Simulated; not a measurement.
# KAg2: the cost of one run

Method: DFT PBE, scalar-relativistic, plane waves, PAW.

### Step 1. The starting structure

It takes space group I4_1/amd (No. 141, tetragonal). Conventional cell: a = 4.374 Å, b = 4.374 Å, c = 15.209 Å, α = 90.00°, β = 90.00°, γ = 90.00°. Around K (site symmetry -4m2) lie 12 Ag at 3.34 to 3.35 Å. Ag (site symmetry 2mm) is surrounded by 3 Ag at 2.53 to 2.54 Å.

Coordinates:

```cif
data_structure
_symmetry_space_group_name_H-M 'P 1'
_symmetry_Int_Tables_number 1
_cell_length_a 8.2092
_cell_length_b 8.2092
_cell_length_c 8.2092
_cell_angle_alpha 149.098
_cell_angle_beta 149.098
_cell_angle_gamma 44.267
_cell_volume 145.49
loop_
_atom_site_label
_atom_site_type_symbol
_atom_site_fract_x
_atom_site_fract_y
_atom_site_fract_z
_atom_site_occupancy
K1 K 0.00000 0.00000 0.00000 1
K2 K 0.75000 0.25000 0.50000 1
Ag1 Ag 0.41650 0.41650 0.00000 1
Ag2 Ag 0.16650 0.66650 0.50000 1
Ag3 Ag 0.33350 0.83350 0.50000 1
Ag4 Ag 0.58350 0.58350 0.00000 1
```

This is candidate A: ThSi2 type (I4_1/amd, No. 141).

(A quick probe on a coarse mesh, which set the mesh and smearing, is not shown.)

### Step 3. Rough relaxation on the coarse mesh (candidate A)

input.yaml

```yaml
crystal:
  lattice:
    - [-2.1870426934, 2.1870426934, 7.6042933784]
    - [2.1870426934, -2.1870426934, 7.6042933784]
    - [2.1870426934, 2.1870426934, -7.6042933784]
  atoms:
    - { symbol: K, position: [0.0, 0.0, 0.0] }
    - { symbol: K, position: [0.75, 0.25, 0.5] }
    - { symbol: Ag, position: [0.4165, 0.4165, 0.0] }
    - { symbol: Ag, position: [0.1665, 0.6665, 0.5] }
    - { symbol: Ag, position: [0.3335, 0.8335, 0.5] }
    - { symbol: Ag, position: [0.5835, 0.5835, 0.0] }
basis:
  ecutwfc: 420
kpoints:
  mp_grid: { grid: [6, 6, 6] }
hamiltonian:
  xc: pbe
scf:
  occupations: { method: gaussian, width: 0.1 }
  lower_state_search: "off"
output:
  forces: true
  stress: true
  eigenvalues: true
relax:
  adjacent_minimum: "off"
  f_tol: 0.04
  max_steps: 70
  cell: { stress_tol: 0.4 }
```

Started as:

```sh
$ dft run input.yaml --threads 1 --pin off --max-ram 2560MiB --backend cpu --events-out ev --progress --plain --runs-dir out
```

What time and memory should one allow on 1 thread of Arm Neoverse V2, shared host?

About 82 s, with a peak of 0.55 GiB.
